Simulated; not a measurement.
# TiPd2: a trial structure relaxed, part 2 of 2

Where does TiPd2 go from the start given, TbCd2 type (P6/mmm, No. 191)?

DFT PBE, scalar-relativistic, plane waves, PAW. The steps go on from the part before.

**4. Full relaxation (candidate A)**

input.yaml reads:

```yaml
crystal:
  lattice:
    - [4.4995726749, 0.0, 0.0]
    - [-2.2497863375, 3.8967442427, 0.0]
    - [0.0, 0.0, 2.704076594]
  atoms:
    - { symbol: Ti, position: [0.0, 0.0, 0.0] }
    - { symbol: Pd, position: [0.3333333333, 0.6666666667, 0.5] }
    - { symbol: Pd, position: [0.6666666667, 0.3333333333, 0.5] }
basis:
  ecutwfc: 420
kpoints:
  mp_grid: { grid: [12, 12, 18] }
hamiltonian:
  xc: pbe
scf:
  occupations: { method: gaussian, width: 0.1 }
output:
  forces: true
  stress: true
  eigenvalues: true
relax:
  adjacent_minimum: "off"
  f_tol: 0.01
  max_steps: 80
  cell: { stress_tol: 0.05 }
```

On the command line:

```
dft run input.yaml --threads 1 --pin off --max-ram 2560MiB --backend cpu --events-out ev --progress --plain --runs-dir out
```

Log:

```text
Warning: RAYON_NUM_THREADS=1 ignored (pool sized by the plan → 1); use --threads N
Engine: dft, x86_64-unknown-linux-gnu
Pseudopotentials: kind: paw
Pseudopotential: Ti, paw, valence charge 12, recommended cutoff 420 eV (normal), Ti.paw
Pseudopotential: Pd, paw, valence charge 18, recommended cutoff 420 eV (normal), Pd.paw
Functional definition: PBE
  parameter kappa = 0.804
  parameter beta = 0.06672455060314922
  exchange = pbe_x(kappa = kappa, mu = beta*pi^2/3)
  correlation = pbe_c(beta = beta)
Crystal: 3 atoms, lattice volume = 47.412 Å³
Basis set: ecut = 420 eV, 939 PW (Γ), exchange–correlation on 64×64×40 points (8 copies of the dense FFT grid, shifted against one another)
Bands: 29, of which v1, the nominal top of the filled ones, is band 24 counted from 1 (23 counted from 0)
Symmetry: 24 space group operations
Space group: P6/mmm (ITA 191), of the structure as read, at distance tolerance 3.6e-5 Å
k-points: 190 of 2592
Non-local potential: Ti, projectors of the file, l = 0: 3, l = 1: 2, l = 2: 3, l = 3: 1
Non-local potential: Pd, projectors of the file, l = 0: 2, l = 1: 2, l = 2: 2, l = 3: 1
PAW form: soft (Blöchl's): semilocal exchange-correlation on the pseudo side does not see the compensation charge
PAW one-centre angular grid: Ti, 590 points (default); XC on 64 Gauss nodes
PAW one-centre angular grid: Pd, 590 points (default); XC on 64 Gauss nodes
Initial density: superposition of atomic densities (neutral atoms: chi_scale 0, normalization atom), corrected by the library's trained network
Initial wavefunctions: pseudopotential atomic-orbital guess
Functional: x = pbe(κ = 0.804, μ = 0.2195149727645171), c = pbe(β = 0.06672455060314922)
SCF iter   1: F=—  HF=-16446.479686 eV  |F-HF|=—  |Δ(HF+E_count)|=         —  Δρ=8.14e-3  dr2=2.96e-2  ethr=1.77e-3  ⟨swp⟩=4.9  Hψ=19317  notcnv=0
preconditioner: auto → none  [metal: Δε(μ)=0.008 eV  Ē_g=4.568 eV  σ=0.100 eV  W_gap=0.04  n_scr=8 (ndim 8)  ℏωp=26.4 eV  f_vac=0.000  D(μ)=3.15/eV (n_scr^D=32)  sad-step TF]
SCF iter   2: F=—  HF=-16446.478119 eV  |F-HF|=—  |Δ(HF+E_count)|=   1.57e-3  Δρ=4.71e-3  dr2=1.31e-2  ethr=6.17e-5  ⟨swp⟩=1.0  Hψ=7037  notcnv=0
SCF iter   3: F=—  HF=-16446.477029 eV  |F-HF|=—  |Δ(HF+E_count)|=   1.09e-3  Δρ=6.59e-4  dr2=2.63e-4  ethr=2.73e-5  ⟨swp⟩=1.1  Hψ=5487  notcnv=0
SCF iter   4: F=—  HF=-16446.477036 eV  |F-HF|=—  |Δ(HF+E_count)|=   7.15e-6  Δρ=2.60e-4  dr2=2.67e-5  ethr=5.48e-7  ⟨swp⟩=2.0  Hψ=7419  notcnv=0
SCF iter   5: F=—  HF=-16446.477021 eV  |F-HF|=—  |Δ(HF+E_count)|=   1.51e-5  Δρ=4.89e-5  dr2=6.44e-7  ethr=5.57e-8  ⟨swp⟩=2.1  Hψ=8052  notcnv=0
SCF iter   6: F=-16446.477021 eV  HF=-16446.477021 eV  |F-HF|=9.85e-9  |Δ(HF+E_count)|=   8.60e-8  Δρ=6.79e-6  dr2=1.23e-8  ethr=2.08e-10  ⟨swp⟩=5.6  Hψ=21202  notcnv=0
SCF 1 converged in 6 iterations: F = -16446.477021 eV  dr2 = 1.23e-8
relax step   1: F+E_penalty+E_count = -16446.47702109 eV  Δ(F+E_penalty+E_count) = +0.000e0 eV  max|allowed force component| = 4.934e-17 eV/Å  Δτ_max = 0.0000 Å  P = +0.420 GPa  Ω = 47.412 Å³  (6 SCF iters, dr2 threshold 1.00e-7 eV, accepted)
Crystal: 3 atoms, lattice volume = 47.652 Å³
Initial density: handed on by an earlier stage of this run
Initial wavefunctions: those handed on with the density
iter 1 solved again at ethr=2.15e-5 eV; its pass at ethr=3.10e-3 eV (dr2=1.03e-2 eV) is discarded
SCF iter   1: F=—  HF=-16446.477996 eV  |F-HF|=—  |Δ(HF+E_count)|=         —  Δρ=3.20e-3  dr2=1.05e-2  ethr=2.15e-5  ⟨swp⟩=1.0  Hψ=19566  notcnv=0
preconditioner: auto → none  [metal: Δε(μ)=0.007 eV  Ē_g=4.552 eV  σ=0.100 eV  W_gap=0.04  n_scr=8 (ndim 8)  ℏωp=26.4 eV  f_vac=0.000  D(μ)=3.20/eV (n_scr^D=32)]
SCF iter   2: F=—  HF=-16446.477249 eV  |F-HF|=—  |Δ(HF+E_count)|=   7.47e-4  Δρ=1.13e-3  dr2=1.25e-3  ethr=2.15e-5  ⟨swp⟩=1.0  Hψ=5510  notcnv=0
SCF iter   3: F=—  HF=-16446.477135 eV  |F-HF|=—  |Δ(HF+E_count)|=   1.14e-4  Δρ=3.27e-4  dr2=1.03e-4  ethr=2.60e-6  ⟨swp⟩=1.4  Hψ=5629  notcnv=0
SCF iter   4: F=—  HF=-16446.477116 eV  |F-HF|=—  |Δ(HF+E_count)|=   1.94e-5  Δρ=5.05e-5  dr2=4.34e-7  ethr=2.14e-7  ⟨swp⟩=1.3  Hψ=5626  notcnv=0
iter 5 did not close the SCF: its close was put off for the readings that it lacked (scf_convergence_deferred on its scf_iter line)
SCF iter   5: F=-16446.477116 eV  HF=-16446.477116 eV  |F-HF|=5.71e-9  |Δ(HF+E_count)|=   1.35e-7  Δρ=1.59e-5  dr2=4.33e-8  ethr=9.04e-10  ⟨swp⟩=2.0  Hψ=7891  notcnv=0
SCF iter   6: F=-16446.477116 eV  HF=-16446.477116 eV  |F-HF|=1.09e-9  |Δ(HF+E_count)|=   1.20e-8  Δρ=1.75e-6  dr2=1.49e-9  ethr=9.02e-11  ⟨swp⟩=2.0  Hψ=17033  notcnv=0
SCF 2 converged in 6 iterations: F = -16446.477116 eV  dr2 = 1.49e-9
relax step   2: F+E_penalty+E_count = -16446.47711612 eV  Δ(F+E_penalty+E_count) = -9.503e-5 eV  max|allowed force component| = 7.556e-17 eV/Å  Δτ_max = 0.0000 Å  P = -0.339 GPa  Ω = 47.652 Å³  energy of the carried Pulay correction = -7.183e-5 eV  (6 SCF iters, dr2 threshold 3.00e-7 eV, accepted)
Crystal: 3 atoms, lattice volume = 47.551 Å³
iter 1 solved again at ethr=3.40e-6 eV; its pass at ethr=3.10e-3 eV (dr2=1.63e-3 eV) is discarded
SCF iter   1: F=—  HF=-16446.477404 eV  |F-HF|=—  |Δ(HF+E_count)|=         —  Δρ=1.27e-3  dr2=1.65e-3  ethr=3.40e-6  ⟨swp⟩=1.0  Hψ=18815  notcnv=0
preconditioner: auto → none  [metal: Δε(μ)=0.006 eV  Ē_g=4.530 eV  σ=0.100 eV  W_gap=0.03  n_scr=8 (ndim 8)  ℏωp=26.4 eV  f_vac=0.000  D(μ)=3.23/eV (n_scr^D=32)]
SCF iter   2: F=—  HF=-16446.477289 eV  |F-HF|=—  |Δ(HF+E_count)|=   1.15e-4  Δρ=4.60e-4  dr2=2.09e-4  ethr=3.40e-6  ⟨swp⟩=1.0  Hψ=5510  notcnv=0
SCF iter   3: F=—  HF=-16446.477259 eV  |F-HF|=—  |Δ(HF+E_count)|=   2.98e-5  Δρ=1.33e-4  dr2=1.66e-5  ethr=4.36e-7  ⟨swp⟩=1.4  Hψ=5629  notcnv=0
iter 4 did not close the SCF: its close was put off for the readings that it lacked (scf_convergence_deferred on its scf_iter line)
SCF iter   4: F=-16446.477258 eV  HF=-16446.477258 eV  |F-HF|=1.39e-8  |Δ(HF+E_count)|=   1.24e-6  Δρ=2.06e-5  dr2=7.11e-8  ethr=3.46e-8  ⟨swp⟩=1.3  Hψ=5624  notcnv=0
iter 5 did not close the SCF: its close was put off for the readings that it lacked (scf_convergence_deferred on its scf_iter line)
SCF iter   5: F=-16446.477258 eV  HF=-16446.477258 eV  |F-HF|=5.09e-10  |Δ(HF+E_count)|=   2.29e-8  Δρ=6.02e-6  dr2=6.62e-9  ethr=1.48e-10  ⟨swp⟩=2.0  Hψ=7865  notcnv=0
SCF iter   6: F=-16446.477258 eV  HF=-16446.477258 eV  |F-HF|=7.28e-11  |Δ(HF+E_count)|=   1.57e-9  Δρ=6.20e-7  dr2=1.37e-10  ethr=1.38e-11  ⟨swp⟩=1.1  Hψ=15550  notcnv=0
SCF 3 converged in 6 iterations: F = -16446.477258 eV  dr2 = 1.37e-10
relax step   3: F+E_penalty+E_count = -16446.47725780 eV  Δ(F+E_penalty+E_count) = -1.417e-4 eV  max|allowed force component| = 2.159e-17 eV/Å  Δτ_max = 0.0000 Å  P = -0.012 GPa  Ω = 47.551 Å³  energy of the carried Pulay correction = -4.093e-5 eV  (6 SCF iters, dr2 threshold 3.00e-7 eV, accepted)
Initial wavefunctions: pseudopotential atomic-orbital guess (no wavefunctions were taken with the density)
iter 1 solved again at ethr=1.93e-8 eV; its pass at ethr=3.10e-3 eV (dr2=9.28e-6 eV) is discarded
SCF iter   1: F=—  HF=-16446.477291 eV  |F-HF|=—  |Δ(HF+E_count)|=         —  Δρ=9.43e-5  dr2=9.07e-8  ethr=1.93e-8  ⟨swp⟩=3.0  Hψ=32766  notcnv=0
preconditioner: auto → none  [metal: Δε(μ)=0.004 eV  Ē_g=4.540 eV  σ=0.100 eV  W_gap=0.02  n_scr=8 (ndim 8)  ℏωp=26.4 eV  f_vac=0.000  D(μ)=3.22/eV (n_scr^D=32)]
SCF iter   2: F=—  HF=-16446.477297 eV  |F-HF|=—  |Δ(HF+E_count)|=   6.08e-6  Δρ=4.71e-5  dr2=2.23e-8  ethr=1.89e-10  ⟨swp⟩=2.0  Hψ=7078  notcnv=0
SCF iter   3: F=—  HF=-16446.477300 eV  |F-HF|=—  |Δ(HF+E_count)|=   3.24e-6  Δρ=1.47e-6  dr2=6.41e-10  ethr=4.65e-11  ⟨swp⟩=1.0  Hψ=5518  notcnv=0
iter 4 did not close the SCF: its close was put off for the readings that it lacked (scf_convergence_deferred on its scf_iter line)
SCF iter   4: F=-16446.477300 eV  HF=-16446.477300 eV  |F-HF|=2.91e-11  |Δ(HF+E_count)|=  8.84e-10  Δρ=2.35e-7  dr2=1.28e-11  ethr=1.33e-12  ⟨swp⟩=2.1  Hψ=8102  notcnv=0
iter 5 did not close the SCF: its close was put off for the readings that it lacked (scf_convergence_deferred on its scf_iter line)
SCF iter   5: F=-16446.477300 eV  HF=-16446.477300 eV  |F-HF|=0.00e0  |Δ(HF+E_count)|=  3.64e-11  Δρ=4.22e-8  dr2=4.18e-13  ethr=1.00e-12  ⟨swp⟩=1.0  Hψ=5510  notcnv=0
iter 6 did not close the SCF: its close was put off for the readings that it lacked (scf_convergence_deferred on its scf_iter line)
SCF iter   6: F=-16446.477300 eV  HF=-16446.477300 eV  |F-HF|=0.00e0  |Δ(HF+E_count)|=  7.28e-12  Δρ=8.03e-9  dr2=3.89e-14  ethr=1.00e-12  ⟨swp⟩=1.0  Hψ=5510  notcnv=0
iter 7 did not close the SCF: its close was put off for the readings that it lacked (scf_convergence_deferred on its scf_iter line)
SCF iter   7: F=-16446.477300 eV  HF=-16446.477300 eV  |F-HF|=3.64e-12  |Δ(HF+E_count)|=    0.00e0  Δρ=1.74e-9  dr2=7.94e-16  ethr=1.00e-12  ⟨swp⟩=1.0  Hψ=5510  notcnv=0
SCF iter   8: F=-16446.477300 eV  HF=-16446.477300 eV  |F-HF|=7.28e-12  |Δ(HF+E_count)|=  1.09e-11  Δρ=3.44e-10  dr2=5.81e-17  ethr=1.00e-12  ⟨swp⟩=1.4  Hψ=12344  notcnv=0
SCF 4 converged in 8 iterations: F = -16446.477300 eV  dr2 = 5.81e-17
relax step   4: F+E_penalty+E_count = -16446.47730023 eV  Δ(F+E_penalty+E_count) = -4.242e-5 eV  max|allowed force component| = 2.159e-17 eV/Å  Δτ_max = 0.0000 Å  P = -0.014 GPa  Ω = 47.551 Å³  stress off target by 2.25e-2 GPa  SCF on the basis re-selected at this cell (its energy is not comparable with the rows above)  (8 SCF iters)
basis re-selected at this cell: Δ(F+E_penalty+E_count) = -4.242e-5 eV, ΔP = -0.002 GPa vs the last step (what re-selecting the basis moved, of the pressure what is left beyond the Pulay correction that the steps carried, after the strain that the cell walked since its last selection, with what the two solves' SCF thresholds leave and, on support functions, any second-order correction that the steps lacked; it is no measure of the basis error at this ecutwfc). This SCF's stress stands 2.25e-2 GPa from its target on what of the cell is left free (relax.cell.stress_tol is 5.00e-2 GPa) and its largest allowed force component is 2.16e-17 eV/Å (relax.f_tol is 1.00e-2 eV/Å): within both
SCF converged after 8 iterations
Free energy (F): -16446.477300 eV
Harris-Foulkes:  -16446.477300 eV  (|F-HF|=7.28e-12)
Internal energy: -16446.461190 eV  (E = F + TS)
E sigma→0 (E₀):  -16446.469245 eV
Entropy (-TS):   -0.016111 eV (-5.370 meV/atom)
Fermi energy:    17.360847 eV
--- Per-component energies (eV) ---
  E_band       = -486.825151
  E_kinetic    = 1300.160625
  E_local      = -4697.382281  (includes V_loc(G=0)·N_el)
  E_nonlocal   = 440.121550
  E_hartree    = 1922.965861
  E_xc         = -435.855112
  E_vxc        = -546.557346  (∫ρ·V_xc dr)
  E_paw        = -8547.296207  (= ΣΔE_a)
  E_vpaw       = -829.099916  (= ΣTr[D̂ρ^β])
  E_aug_tail   = 0.000496  (compensation charges beyond the density's cutoff)
  E_ewald      = -6429.176121
  E_smearing   = -0.016111  (= −TS)
  E_closure    = -0.000000  (closes the sum)
  Σ components = -16446.477300   (vs F -16446.477300, Δ=0.00e0)
--- Forces (eV/Å), atoms counted from 1 ---
  atom   1  Ti    -0.00000000     0.00000000     0.00000000
  atom   2  Pd    -0.00000000     0.00000000    -0.00000000
  atom   3  Pd     0.00000000    -0.00000000     0.00000000
  max |Σ_I F_I| component: 9.25e-18 eV/Å
--- Stress (GPa, compression-positive) ---
       -0.022502      -0.000000       0.000000
       -0.000000      -0.022502      -0.000000
        0.000000      -0.000000       0.004173
  P = ⅓ Tr σ = -0.0136 GPa (-0.136 kbar)
--- Band table (eV; the first three rows and the last of 190) ---
  k-point 0: bands = ["-67.0184", "-66.9598", "-39.9194", "-32.8673", "-32.8673", "-32.6017", "-32.6017", "-32.5833", "-32.5313", "-16.1858", "-16.1858", "-15.7252", "10.3872", "12.5773", "13.7162", "13.9581", "13.9581", "14.1505", "14.1505", "15.3975", "15.3975", "16.2838", "16.2838", "16.5903", "17.0031", "17.0031", "19.8159", "19.8159", "24.3624"]
  k-point 1: bands = ["-67.0177", "-66.9592", "-39.9168", "-32.8665", "-32.8665", "-32.6010", "-32.6010", "-32.5912", "-32.5388", "-16.1836", "-16.1836", "-15.7452", "10.4624", "12.6374", "13.8085", "13.9520", "13.9520", "14.1372", "14.1372", "15.2575", "15.2575", "16.2344", "16.2344", "16.6721", "17.1573", "17.1573", "19.7586", "19.7586", "24.4719"]
  k-point 2: bands = ["-67.0158", "-66.9573", "-39.9093", "-32.8642", "-32.8642", "-32.6138", "-32.5991", "-32.5991", "-32.5603", "-16.1773", "-16.1773", "-15.8023", "10.6811", "12.8148", "13.9338", "13.9338", "14.0788", "14.0788", "14.0802", "14.9733", "14.9733", "16.0944", "16.0944", "16.9126", "17.5037", "17.5037", "19.6072", "19.6072", "24.7787"]
  k-point 189: bands = ["-66.9670", "-66.9670", "-39.8319", "-32.8699", "-32.8093", "-32.8093", "-32.7104", "-32.7104", "-32.5496", "-16.3611", "-16.1132", "-16.1132", "12.2366", "13.1574", "13.5407", "13.5407", "13.9560", "13.9560", "15.0864", "15.0864", "15.3822", "16.9858", "17.8644", "17.8644", "18.1406", "18.1406", "19.7046", "20.1406", "22.0784"]
--- Relaxed structure (3 steps of the walk, 3 accepted, 1 SCFs on fresh bases) ---
  F+E_penalty+E_count = -16446.47730023 eV   max|allowed force component| = 2.159e-17 eV/Å   (the final SCF, on the basis selected at the relaxed cell)
  cell:  # Å, volume = 47.5508 Å³
    - [4.500878410594689, 2.88757283157775e-11, 0.0]
    - [-2.250439205322352, 3.89787504290549, 0.0]
    - [0.0, 0.0, 2.7103967001122546]
  atoms:
    - { symbol: Ti, position: [-1.1019207428835985e-35, 4.118673231839404e-36, 0.0] }
    - { symbol: Pd, position: [0.3333333333333333, 0.6666666666666667, 0.5000000000000001] }
    - { symbol: Pd, position: [0.6666666666666665, 0.3333333333333333, 0.5000000000000001] }
```

Run time: 24 s. Hardware: 1 thread of Intel Xeon 6975P-C (Granite Rapids), shared host; peak memory 0.53 GiB.

Relaxation path:

```csv
step,energy from step 1 (eV/cell),largest force component (eV/Å),pressure (GPa),volume (Å³)
1,0.0000,0.0000,0.42,47.41
2,-0.0001,0.0000,-0.34,47.65
3,-0.0002,0.0000,-0.01,47.55
4,-0.0003,0.0000,-0.01,47.55
```

Step 1 is the start. Step 4 repeats the geometry before it on a plane-wave basis chosen anew for that cell, so its energy need not be comparable with the rows above.

|  | before | after | change |
| --- | --- | --- | --- |
| a (Å) | 4.500 | 4.501 | 0.0 % |
| b (Å) | 4.500 | 4.501 | 0.0 % |
| c (Å) | 2.704 | 2.710 | +0.2 % |
| volume (Å³/atom) | 15.80 | 15.85 | +0.3 % |
| shortest distance (Å) | 2.598 | 2.599 | 0.0 % |
| space group (0.01 Å) | P6/mmm | P6/mmm | same |

The run keeps the 24 symmetry operations of the start, so it could not have lowered the symmetry.

**5. Variant: mp_grid.grid [15, 15, 22], preconditioner none**

Edit input.yaml of step 4 so:

```diff
@@ -12,3 +12,3 @@
 kpoints:
-  mp_grid: { grid: [12, 12, 18] }
+  mp_grid: { grid: [15, 15, 22] }
 hamiltonian:
@@ -17,6 +17,7 @@
   occupations: { method: gaussian, width: 0.1 }
+  mixing: { preconditioner: none }
 output:
   forces: true
+  eigenvalues: true
   stress: true
-  eigenvalues: true
 relax:
```

On the command line:

```
dft run input.yaml --threads 1 --pin off --max-ram 2560MiB --backend cpu --events-out ev --progress --plain --runs-dir out
```

Log, cut to the lines that bear on the results:

```text
Warning: RAYON_NUM_THREADS=1 ignored (pool sized by the plan → 1); use --threads N
[...]
[... 4 set-up lines as earlier in the session ...]
[...]
Crystal: 3 atoms, lattice volume = 47.412 Å³
Basis set: ecut = 420 eV, 939 PW (Γ), exchange–correlation on 64×64×40 points (8 copies of the dense FFT grid, shifted against one another)
Bands: 29, of which v1, the nominal top of the filled ones, is band 24 counted from 1 (23 counted from 0)
[... 2 set-up lines as earlier in the session ...]
k-points: 324 of 4950
[...]
SCF iter   1: F=—  HF=-16446.478275 eV  |F-HF|=—  |Δ(HF+E_count)|=         —  Δρ=8.16e-3  dr2=2.86e-2  ethr=1.77e-3  ⟨swp⟩=4.9  Hψ=33008  notcnv=0
[...]
  atom   2  Pd    -0.00000000     0.00000000     0.00000000
  atom   3  Pd     0.00000000    -0.00000000     0.00000000
[...]
--- Stress (GPa, compression-positive) ---
       -0.021796       0.000000       0.000000
        0.000000      -0.021796       0.000000
        0.000000       0.000000       0.000731
  P = ⅓ Tr σ = -0.0143 GPa (-0.143 kbar)
--- Band table (eV; the first three rows and the last of 324) ---
[...]
--- Relaxed structure (3 steps of the walk, 3 accepted, 1 SCFs on fresh bases) ---
  F+E_penalty+E_count = -16446.47595166 eV   max|allowed force component| = 6.322e-17 eV/Å   (the final SCF, on the basis selected at the relaxed cell)
  cell:  # Å, volume = 47.5563 Å³
    - [4.500233419361805, 2.8871590460169554e-11, 0.0]
    - [-2.2501167097059067, 3.897316464112597, 0.0]
    - [0.0, 0.0, 2.711483173189268]
  atoms:
    - { symbol: Ti, position: [1.41082123526772e-35, 2.0593366157743716e-36, 0.0] }
    - { symbol: Pd, position: [0.3333333333333332, 0.6666666666666665, 0.49999999999999994] }
    - { symbol: Pd, position: [0.6666666666666665, 0.33333333333333326, 0.49999999999999994] }
```

Wall time 41 s (1 thread of Intel Xeon 6975P-C (Granite Rapids), shared host); peak memory 0.64 GiB.

| run | ending | energy change | pressure (GPa) | gap (eV) | force (eV/Å) | cycles | time |
| --- | --- | --- | --- | --- | --- | --- | --- |
| step 4 | converged | 0 | 0.0 | 0.00 | 0.00 | - | 24 s |
| variant | converged | +0.4 meV/atom | 0.0 | 0.00 | 0.00 | - | 41 s |

Changing the k-point mesh and mixing hardly moves the energy: +0.4 meV/atom. Cost: 41 s against 24 s.

**6. What came out**

The summary covers parts 1 to 2.

Formation energies count from the elements, computed with the same settings in runs not shown here.

Rows marked E are candidates relaxed earlier by the same steps.

```
candidate                         start  space group at the end  atoms  volume (Å³/atom)  energy above the lowest (meV/atom)  gap on the mesh (eV)  formation energy (eV/atom)
       E1  Cu2Sb type (P4/nmm, No. 129)                  P4/nmm      6             16.24                                 0.0                  0.00                      -0.448
        A  TbCd2 type (P6/mmm, No. 191)                  P6/mmm      3             15.85                                81.2                  0.00                      -0.367
```

**Reading.** E1 (P4/nmm) is lowest, 81 meV/atom under A. The ranking holds among these candidates alone. With -0.45 eV/atom the lowest lies under the elements, which doesn't yet make it stable against other compounds of them.
